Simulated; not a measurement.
# ReBi3: candidate structures, part 3 of 4

Aim: relax 2 candidate structures of ReBi3 by the same steps and rank them by energy.

DFT PBE, scalar-relativistic, plane waves, PAW. Earlier steps stand in the parts before.

### Step 7. Relaxing cell and atoms (candidate B)

File input.yaml:

```yaml
crystal:
  lattice:
    - [5.900653566, 0.0, 0.0]
    - [0.0, 5.900653566, 0.0]
    - [0.0, 0.0, 5.900653566]
  atoms:
    - { symbol: Re, position: [0.0, 0.0, 0.0] }
    - { symbol: Re, position: [0.5, 0.5, 0.5] }
    - { symbol: Bi, position: [0.0, 0.5, 0.25] }
    - { symbol: Bi, position: [0.0, 0.5, 0.75] }
    - { symbol: Bi, position: [0.25, 0.0, 0.5] }
    - { symbol: Bi, position: [0.75, 0.0, 0.5] }
    - { symbol: Bi, position: [0.5, 0.75, 0.0] }
    - { symbol: Bi, position: [0.5, 0.25, 0.0] }
basis:
  ecutwfc: 420
kpoints:
  mp_grid: { grid: [6, 6, 6] }
hamiltonian:
  xc: pbe
scf:
  occupations: { method: gaussian, width: 0.1 }
output:
  forces: true
  stress: true
  eigenvalues: true
relax:
  adjacent_minimum: "off"
  f_tol: 0.01
  max_steps: 80
  cell: { stress_tol: 0.05 }
```

On the command line:

```sh
> dft run input.yaml --threads 1 --pin off --max-ram 2560MiB --backend cpu --events-out ev --progress --plain --runs-dir out
```

Output:

```text
Warning: RAYON_NUM_THREADS=1 ignored (pool sized by the plan → 1); use --threads N
Engine: dft, aarch64-unknown-linux-gnu
Pseudopotentials: kind: paw
Pseudopotential: Re, paw, valence charge 15, recommended cutoff 420 eV (normal), Re.paw
Pseudopotential: Bi, paw, valence charge 15, recommended cutoff 420 eV (normal), Bi.paw
Functional definition: PBE
  parameter kappa = 0.804
  parameter beta = 0.06672455060314922
  exchange = pbe_x(kappa = kappa, mu = beta*pi^2/3)
  correlation = pbe_c(beta = beta)
Crystal: 8 atoms, lattice volume = 205.447 Å³
Basis set: ecut = 420 eV, 3959 PW (Γ), exchange–correlation on 80×80×80 points (8 copies of the dense FFT grid, shifted against one another)
Bands: 72, of which v1, the nominal top of the filled ones, is band 60 counted from 1 (59 counted from 0)
Symmetry: 48 space group operations
Space group: Pm-3n (ITA 223), of the structure as read, at distance tolerance 5.9e-5 Å
k-points: 20 of 216
Non-local potential: Re, projectors of the file, l = 0: 3, l = 1: 2, l = 2: 2, l = 3: 1
Non-local potential: Bi, projectors of the file, l = 0: 2, l = 1: 2, l = 2: 2, l = 3: 2
PAW form: soft (Blöchl's): semilocal exchange-correlation on the pseudo side does not see the compensation charge
PAW one-centre angular grid: Re, 590 points (default); XC on 64 Gauss nodes
PAW one-centre angular grid: Bi, 590 points (default); XC on 64 Gauss nodes
Initial density: superposition of atomic densities (neutral atoms: chi_scale 0, normalization atom), corrected by the library's trained network
Initial wavefunctions: pseudopotential atomic-orbital guess
Functional: x = pbe(κ = 0.804, μ = 0.2195149727645171), c = pbe(β = 0.06672455060314922)
SCF iter   1: F=—  HF=-96107.507157 eV  |F-HF|=—  |Δ(HF+E_count)|=         —  Δρ=5.38e-3  dr2=1.43e-1  ethr=1.77e-3  ⟨swp⟩=6.4  Hψ=5279  notcnv=0
preconditioner: auto → Kerker (q_TF=auto, 2.494 Å⁻¹)  [metal: Δε(μ)=0.042 eV  Ē_g=17.288 eV  σ=0.100 eV  W_gap=0.23  n_scr=56 (ndim 8)  ℏωp=26.4 eV  f_vac=0.000  D(μ)=7.26/eV (n_scr^D=56)]
SCF iter   2: F=—  HF=-96107.501060 eV  |F-HF|=—  |Δ(HF+E_count)|=   6.10e-3  Δρ=3.00e-3  dr2=4.34e-2  ethr=1.19e-4  ⟨swp⟩=1.0  Hψ=1660  notcnv=0
SCF iter   3: F=—  HF=-96107.498379 eV  |F-HF|=—  |Δ(HF+E_count)|=   2.68e-3  Δρ=3.51e-4  dr2=2.15e-4  ethr=3.61e-5  ⟨swp⟩=1.9  Hψ=1486  notcnv=0
SCF iter   4: F=—  HF=-96107.498478 eV  |F-HF|=—  |Δ(HF+E_count)|=   9.89e-5  Δρ=1.15e-4  dr2=3.59e-5  ethr=1.79e-7  ⟨swp⟩=2.1  Hψ=2549  notcnv=0
SCF iter   5: F=—  HF=-96107.498531 eV  |F-HF|=—  |Δ(HF+E_count)|=   5.29e-5  Δρ=3.09e-5  dr2=1.93e-6  ethr=2.99e-8  ⟨swp⟩=1.6  Hψ=1460  notcnv=0
SCF iter   6: F=—  HF=-96107.498531 eV  |F-HF|=—  |Δ(HF+E_count)|=   8.82e-8  Δρ=9.24e-6  dr2=4.62e-7  ethr=1.61e-9  ⟨swp⟩=2.0  Hψ=1777  notcnv=0
SCF iter   7: F=-96107.498531 eV  HF=-96107.498531 eV  |F-HF|=2.56e-9  |Δ(HF+E_count)|=   2.39e-8  Δρ=1.37e-6  dr2=5.89e-9  ethr=8.33e-11  ⟨swp⟩=8.3  Hψ=6292  notcnv=0
SCF 1 converged in 7 iterations: F = -96107.498531 eV  dr2 = 5.89e-9
relax step   1: F+E_penalty+E_count = -96107.49853087 eV  Δ(F+E_penalty+E_count) = +0.000e0 eV  max|allowed force component| = 1.113e-17 eV/Å  Δτ_max = 0.0000 Å  P = +0.059 GPa  Ω = 205.447 Å³  (7 SCF iters, dr2 threshold 1.00e-7 eV, accepted)
Crystal: 8 atoms, lattice volume = 205.782 Å³
Initial density: handed on by an earlier stage of this run
Initial wavefunctions: those handed on with the density
iter 1 solved again at ethr=1.53e-7 eV; its pass at ethr=3.10e-3 eV (dr2=1.84e-4 eV) is discarded
SCF iter   1: F=—  HF=-96107.498409 eV  |F-HF|=—  |Δ(HF+E_count)|=         —  Δρ=1.64e-4  dr2=1.78e-4  ethr=1.53e-7  ⟨swp⟩=2.0  Hψ=6004  notcnv=0
preconditioner: auto → Kerker (q_TF=auto, 2.494 Å⁻¹)  [metal: Δε(μ)=0.005 eV  Ē_g=17.250 eV  σ=0.100 eV  W_gap=0.03  n_scr=56 (ndim 8)  ℏωp=26.4 eV  f_vac=0.000  D(μ)=7.81/eV (n_scr^D=80)]
SCF iter   2: F=—  HF=-96107.498409 eV  |F-HF|=—  |Δ(HF+E_count)|=   1.31e-7  Δρ=8.99e-5  dr2=5.64e-5  ethr=1.48e-7  ⟨swp⟩=1.0  Hψ=1440  notcnv=0
SCF iter   3: F=—  HF=-96107.498426 eV  |F-HF|=—  |Δ(HF+E_count)|=   1.76e-5  Δρ=9.81e-6  dr2=3.34e-7  ethr=4.70e-8  ⟨swp⟩=1.1  Hψ=1442  notcnv=0
SCF iter   4: F=—  HF=-96107.498407 eV  |F-HF|=—  |Δ(HF+E_count)|=   1.94e-5  Δρ=2.59e-6  dr2=1.47e-8  ethr=2.78e-10  ⟨swp⟩=2.4  Hψ=1920  notcnv=0
iter 5 did not close the SCF: its close was put off for the readings that it lacked (scf_convergence_deferred on its scf_iter line)
SCF iter   5: F=-96107.498407 eV  HF=-96107.498407 eV  |F-HF|=8.73e-11  |Δ(HF+E_count)|=   3.48e-9  Δρ=6.62e-7  dr2=9.10e-10  ethr=1.23e-11  ⟨swp⟩=2.5  Hψ=2357  notcnv=0
SCF iter   6: F=-96107.498407 eV  HF=-96107.498407 eV  |F-HF|=2.91e-11  |Δ(HF+E_count)|=  5.82e-11  Δρ=1.79e-7  dr2=8.25e-11  ethr=1.00e-12  ⟨swp⟩=2.4  Hψ=3937  notcnv=0
SCF 2 converged in 6 iterations: F = -96107.498407 eV  dr2 = 8.25e-11
relax step   2: F+E_penalty+E_count = -96107.49840696 eV  Δ(F+E_penalty+E_count) = +1.239e-4 eV  max|allowed force component| = 2.458e-17 eV/Å  Δτ_max = 0.0000 Å  P = -0.077 GPa  Ω = 205.782 Å³  energy of the carried Pulay correction = -1.053e-4 eV  (6 SCF iters, dr2 threshold 8.85e-9 eV, rejected (line search))
Crystal: 8 atoms, lattice volume = 205.593 Å³
iter 1 solved again at ethr=5.02e-8 eV; its pass at ethr=3.10e-3 eV (dr2=6.02e-5 eV) is discarded
SCF iter   1: F=—  HF=-96107.498471 eV  |F-HF|=—  |Δ(HF+E_count)|=         —  Δρ=9.39e-5  dr2=5.84e-5  ethr=5.02e-8  ⟨swp⟩=2.0  Hψ=6008  notcnv=0
preconditioner: auto → Kerker (q_TF=auto, 2.494 Å⁻¹)  [metal: Δε(μ)=0.002 eV  Ē_g=17.252 eV  σ=0.100 eV  W_gap=0.01  n_scr=56 (ndim 8)  ℏωp=26.4 eV  f_vac=0.000  D(μ)=7.82/eV (n_scr^D=80)]
SCF iter   2: F=—  HF=-96107.498487 eV  |F-HF|=—  |Δ(HF+E_count)|=   1.59e-5  Δρ=5.08e-5  dr2=1.80e-5  ethr=4.86e-8  ⟨swp⟩=1.0  Hψ=1440  notcnv=0
SCF iter   3: F=—  HF=-96107.498536 eV  |F-HF|=—  |Δ(HF+E_count)|=   4.92e-5  Δρ=5.73e-6  dr2=1.35e-7  ethr=1.50e-8  ⟨swp⟩=1.1  Hψ=1442  notcnv=0
SCF iter   4: F=—  HF=-96107.498512 eV  |F-HF|=—  |Δ(HF+E_count)|=   2.43e-5  Δρ=1.61e-6  dr2=6.09e-9  ethr=1.12e-10  ⟨swp⟩=2.0  Hψ=1888  notcnv=0
SCF iter   5: F=—  HF=-96107.498512 eV  |F-HF|=—  |Δ(HF+E_count)|=   1.46e-9  Δρ=4.13e-7  dr2=4.44e-10  ethr=5.08e-12  ⟨swp⟩=3.0  Hψ=2705  notcnv=0
SCF iter   6: F=-96107.498512 eV  HF=-96107.498512 eV  |F-HF|=1.46e-11  |Δ(HF+E_count)|=  4.37e-11  Δρ=1.02e-7  dr2=2.60e-11  ethr=1.00e-12  ⟨swp⟩=4.8  Hψ=5205  notcnv=0
SCF 3 converged in 6 iterations: F = -96107.498512 eV  dr2 = 2.60e-11
relax step   3: F+E_penalty+E_count = -96107.49851204 eV  Δ(F+E_penalty+E_count) = +1.883e-5 eV  max|allowed force component| = 1.142e-17 eV/Å  Δτ_max = 0.0000 Å  P = -0.000 GPa  Ω = 205.593 Å³  energy of the carried Pulay correction = -4.581e-5 eV  (6 SCF iters, accepted)
Initial wavefunctions: pseudopotential atomic-orbital guess (no wavefunctions were taken with the density)
iter 1 solved again at ethr=5.33e-8 eV; its pass at ethr=3.10e-3 eV (dr2=6.40e-5 eV) is discarded
SCF iter   1: F=—  HF=-96107.498493 eV  |F-HF|=—  |Δ(HF+E_count)|=         —  Δρ=9.09e-5  dr2=3.56e-7  ethr=5.33e-8  ⟨swp⟩=4.0  Hψ=9680  notcnv=0
preconditioner: auto → Kerker (q_TF=auto, 2.494 Å⁻¹)  [metal: Δε(μ)=0.003 eV  Ē_g=17.253 eV  σ=0.100 eV  W_gap=0.02  n_scr=56 (ndim 8)  ℏωp=26.4 eV  f_vac=0.000  D(μ)=7.81/eV (n_scr^D=80)]
SCF iter   2: F=—  HF=-96107.498549 eV  |F-HF|=—  |Δ(HF+E_count)|=   5.60e-5  Δρ=4.61e-5  dr2=9.07e-8  ethr=2.97e-10  ⟨swp⟩=2.0  Hψ=2638  notcnv=0
SCF iter   3: F=—  HF=-96107.498571 eV  |F-HF|=—  |Δ(HF+E_count)|=   2.16e-5  Δρ=1.26e-6  dr2=4.00e-10  ethr=7.55e-11  ⟨swp⟩=1.0  Hψ=1440  notcnv=0
iter 4 did not close the SCF: its close was put off for the readings that it lacked (scf_convergence_deferred on its scf_iter line)
SCF iter   4: F=-96107.498571 eV  HF=-96107.498571 eV  |F-HF|=5.82e-11  |Δ(HF+E_count)|=   1.34e-8  Δρ=2.20e-7  dr2=7.30e-11  ethr=1.00e-12  ⟨swp⟩=1.9  Hψ=1604  notcnv=0
iter 5 did not close the SCF: its close was put off for the readings that it lacked (scf_convergence_deferred on its scf_iter line)
SCF iter   5: F=-96107.498571 eV  HF=-96107.498571 eV  |F-HF|=1.46e-11  |Δ(HF+E_count)|=  2.91e-11  Δρ=3.88e-8  dr2=4.75e-12  ethr=1.00e-12  ⟨swp⟩=1.0  Hψ=1440  notcnv=0
iter 6 did not close the SCF: its close was put off for the readings that it lacked (scf_convergence_deferred on its scf_iter line)
SCF iter   6: F=-96107.498571 eV  HF=-96107.498571 eV  |F-HF|=4.37e-11  |Δ(HF+E_count)|=  2.91e-11  Δρ=1.57e-8  dr2=7.18e-13  ethr=1.00e-12  ⟨swp⟩=1.0  Hψ=1440  notcnv=0
iter 7 did not close the SCF: its close was put off for the readings that it lacked (scf_convergence_deferred on its scf_iter line)
SCF iter   7: F=-96107.498571 eV  HF=-96107.498571 eV  |F-HF|=4.37e-11  |Δ(HF+E_count)|=  7.28e-11  Δρ=2.13e-9  dr2=1.38e-14  ethr=1.00e-12  ⟨swp⟩=1.0  Hψ=1440  notcnv=0
SCF iter   8: F=-96107.498571 eV  HF=-96107.498571 eV  |F-HF|=1.46e-11  |Δ(HF+E_count)|=  4.37e-11  Δρ=4.23e-10  dr2=4.89e-16  ethr=1.00e-12  ⟨swp⟩=2.1  Hψ=3187  notcnv=0
SCF 4 converged in 8 iterations: F = -96107.498571 eV  dr2 = 4.89e-16
relax step   4: F+E_penalty+E_count = -96107.49857059 eV  Δ(F+E_penalty+E_count) = -5.856e-5 eV  max|allowed force component| = 1.185e-17 eV/Å  Δτ_max = 0.0000 Å  P = -0.000 GPa  Ω = 205.593 Å³  stress off target by 2.47e-4 GPa  SCF on the basis re-selected at this cell (its energy is not comparable with the rows above)  (8 SCF iters)
basis re-selected at this cell: Δ(F+E_penalty+E_count) = -5.856e-5 eV, ΔP = -0.000 GPa vs the last step (what re-selecting the basis moved, of the pressure what is left beyond the Pulay correction that the steps carried, after the strain that the cell walked since its last selection, with what the two solves' SCF thresholds leave and, on support functions, any second-order correction that the steps lacked; it is no measure of the basis error at this ecutwfc). This SCF's stress stands 2.47e-4 GPa from its target on what of the cell is left free (relax.cell.stress_tol is 5.00e-2 GPa) and its largest allowed force component is 1.19e-17 eV/Å (relax.f_tol is 1.00e-2 eV/Å): within both
SCF converged after 8 iterations
Free energy (F): -96107.498571 eV
Harris-Foulkes:  -96107.498571 eV  (|F-HF|=1.46e-11)
Internal energy: -96107.459522 eV  (E = F + TS)
E sigma→0 (E₀):  -96107.479046 eV
Entropy (-TS):   -0.039049 eV (-4.881 meV/atom)
Fermi energy:    14.439867 eV
--- Per-component energies (eV) ---
  E_band       = -686.460220
  E_kinetic    = 2886.053462
  E_local      = -10026.971313  (includes V_loc(G=0)·N_el)
  E_nonlocal   = 3470.481637
  E_hartree    = 3227.129106
  E_xc         = -1710.382804
  E_vxc        = -1467.325463  (∫ρ·V_xc dr)
  E_paw        = -81298.411121  (= ΣΔE_a)
  E_vpaw       = -2002.954011  (= ΣTr[D̂ρ^β])
  E_aug_tail   = -0.002743  (compensation charges beyond the density's cutoff)
  E_ewald      = -12655.355745
  E_smearing   = -0.039049  (= −TS)
  E_closure    = -0.000000  (closes the sum)
  Σ components = -96107.498571   (vs F -96107.498571, Δ=0.00e0)
--- Forces (eV/Å), atoms counted from 1 ---
  atom   1  Re     0.00000000     0.00000000     0.00000000
  atom   2  Re     0.00000000     0.00000000     0.00000000
  atom   3  Bi    -0.00000000     0.00000000     0.00000000
  atom   4  Bi     0.00000000     0.00000000     0.00000000
  atom   5  Bi    -0.00000000    -0.00000000    -0.00000000
  atom   6  Bi     0.00000000     0.00000000     0.00000000
  atom   7  Bi     0.00000000     0.00000000    -0.00000000
  atom   8  Bi    -0.00000000    -0.00000000     0.00000000
  max |Σ_I F_I| component: 2.31e-18 eV/Å
--- Stress (GPa, compression-positive) ---
       -0.000247       0.000000       0.000000
        0.000000      -0.000247       0.000000
        0.000000       0.000000      -0.000247
  P = ⅓ Tr σ = -0.0002 GPa (-0.002 kbar)
--- Band table (eV; the first three rows and the last of 20) ---
  k-point 0: bands = ["-65.2623", "-65.2623", "-27.1385", "-27.1385", "-27.1385", "-27.1382", "-27.1382", "-27.1382", "-9.1335", "-9.1214", "-9.1214", "-8.8622", "-8.8622", "-8.8622", "-8.7765", "-8.7765", "-8.7765", "-8.6847", "-8.6425", "-8.6425", "-8.6425", "-8.6323", "-8.6323", "-8.6170", "-8.5884", "-8.5884", "-8.5884", "-8.5640", "-8.5640", "-8.5640", "-8.5556", "-8.5556", "-8.5556", "-8.5536", "-8.5536", "-8.4194", "-8.4194", "-8.4194", "0.3392", "2.6599", "2.6599", "4.9908", "4.9908", "4.9908", "9.2108", "9.2108", "9.3351", "10.1463", "10.1463", "10.1463", "11.4756", "11.4756", "11.4756", "12.9885", "12.9885", "12.9885", "13.9504", "13.9504", "13.9504", "14.2620", "14.2620", "14.5612", "14.7196", "14.7196", "15.6767", "16.8632", "16.8632", "16.8632", "17.6463", "17.6463", "17.6463", "19.1382"]
  k-point 1: bands = ["-65.2623", "-65.2623", "-27.1385", "-27.1384", "-27.1384", "-27.1383", "-27.1382", "-27.1382", "-9.1295", "-9.1219", "-9.0783", "-8.8587", "-8.8536", "-8.8536", "-8.7849", "-8.7692", "-8.7692", "-8.6798", "-8.6453", "-8.6453", "-8.6417", "-8.6308", "-8.6297", "-8.6145", "-8.5902", "-8.5868", "-8.5868", "-8.5761", "-8.5761", "-8.5716", "-8.5697", "-8.5604", "-8.5604", "-8.5476", "-8.5437", "-8.4671", "-8.4180", "-8.4180", "0.4519", "2.4455", "2.7611", "4.6951", "5.0032", "5.0032", "8.8289", "9.2350", "9.9060", "9.9060", "9.9083", "10.9264", "11.5649", "11.8202", "11.8202", "12.6861", "12.8758", "13.0561", "13.0561", "13.9257", "13.9257", "14.2723", "14.2926", "14.6670", "14.6924", "15.4401", "16.1343", "16.8471", "16.8471", "16.8601", "16.9435", "16.9435", "17.4375", "19.0848"]
  k-point 2: bands = ["-65.2623", "-65.2623", "-27.1385", "-27.1384", "-27.1384", "-27.1383", "-27.1383", "-27.1383", "-9.1275", "-9.1233", "-8.9516", "-8.8479", "-8.8381", "-8.8381", "-8.8048", "-8.7429", "-8.7429", "-8.6666", "-8.6550", "-8.6550", "-8.6422", "-8.6278", "-8.6256", "-8.6125", "-8.6125", "-8.6099", "-8.5952", "-8.5948", "-8.5842", "-8.5831", "-8.5831", "-8.5824", "-8.5642", "-8.5642", "-8.5410", "-8.5382", "-8.4155", "-8.4155", "0.7818", "1.9119", "3.0581", "4.1103", "5.0286", "5.0286", "8.6471", "9.1784", "9.5787", "9.5787", "11.1503", "11.7676", "11.8173", "11.9341", "12.3744", "12.3744", "12.5746", "13.2647", "13.2647", "13.8767", "13.8767", "14.0329", "14.4920", "14.6186", "14.7603", "15.4459", "15.7716", "15.7716", "16.8679", "16.9782", "17.1217", "17.1914", "17.1914", "17.8335"]
  k-point 19: bands = ["-65.2623", "-65.2623", "-27.1384", "-27.1384", "-27.1384", "-27.1384", "-27.1384", "-27.1384", "-8.7800", "-8.7800", "-8.7800", "-8.7800", "-8.7800", "-8.7800", "-8.7139", "-8.7139", "-8.7139", "-8.7139", "-8.7139", "-8.7139", "-8.7073", "-8.7073", "-8.7073", "-8.7073", "-8.6686", "-8.6686", "-8.6184", "-8.6184", "-8.6184", "-8.6184", "-8.6184", "-8.6184", "-8.5797", "-8.5797", "-8.5797", "-8.5797", "-8.5797", "-8.5797", "2.8635", "2.8635", "2.8635", "2.8635", "2.8635", "2.8635", "8.4948", "8.4948", "12.4643", "12.4643", "12.4643", "12.4643", "13.1128", "13.1128", "13.1128", "13.1128", "13.1128", "13.1128", "13.2477", "13.2477", "13.2477", "13.2477", "13.2477", "13.2477", "16.2013", "16.2013", "16.2013", "16.2013", "16.2013", "16.2013", "17.8246", "17.8246", "17.8246", "17.8246"]
--- Relaxed structure (3 steps of the walk, 2 accepted, 1 SCFs on fresh bases) ---
  F+E_penalty+E_count = -96107.49857059 eV   max|allowed force component| = 1.185e-17 eV/Å   (the final SCF, on the basis selected at the relaxed cell)
  cell:  # Å, volume = 205.5928 Å³
    - [5.902046770309788, 0.0, 0.0]
    - [0.0, 5.902046770309788, 0.0]
    - [0.0, 0.0, 5.902046770309788]
  atoms:
    - { symbol: Re, position: [8.214268107212861e-37, 7.809199105967926e-37, -5.312380344195871e-38] }
    - { symbol: Re, position: [0.5, 0.5, 0.5] }
    - { symbol: Bi, position: [1.8254666957743055e-36, 0.5, 0.25] }
    - { symbol: Bi, position: [1.8254666957743055e-36, 0.5, 0.75] }
    - { symbol: Bi, position: [0.25, -8.866362794462905e-36, 0.5] }
    - { symbol: Bi, position: [0.75, 1.1533177727249232e-35, 0.5] }
    - { symbol: Bi, position: [0.5, 0.75, -5.312380344195871e-38] }
    - { symbol: Bi, position: [0.5, 0.25, -1.4130931715561012e-36] }
```

It took 92 s on 1 thread of Arm Neoverse V1, shared host; peak memory 0.55 GiB.

The steps of the relaxation:

```
step  energy from step 1 (eV/cell)  largest force component (eV/Å)  pressure (GPa)  volume (Å³)
   1                        0.0000                          0.0000            0.06       205.45
   2                        0.0001                          0.0000           -0.08       205.78
   3                        0.0000                          0.0000            0.00       205.59
   4                        0.0000                          0.0000            0.00       205.59
```

Step 1 is the start. Step 4 repeats the geometry before it on a plane-wave basis chosen anew for that cell, so its energy need not be comparable with the rows above. Step 2 was tried and not accepted.

|  | before | after | change |
| --- | --- | --- | --- |
| a (Å) | 5.901 | 5.902 | 0.0 % |
| b (Å) | 5.901 | 5.902 | 0.0 % |
| c (Å) | 5.901 | 5.902 | 0.0 % |
| volume (Å³/atom) | 25.68 | 25.70 | +0.1 % |
| shortest distance (Å) | 2.950 | 2.951 | 0.0 % |
| space group (0.01 Å) | Pm-3n | Pm-3n | same |

Forces and stress were held to the start's 48 operations: a distortion of lower symmetry was not tested.

(Part 3 of 4 ends here.)
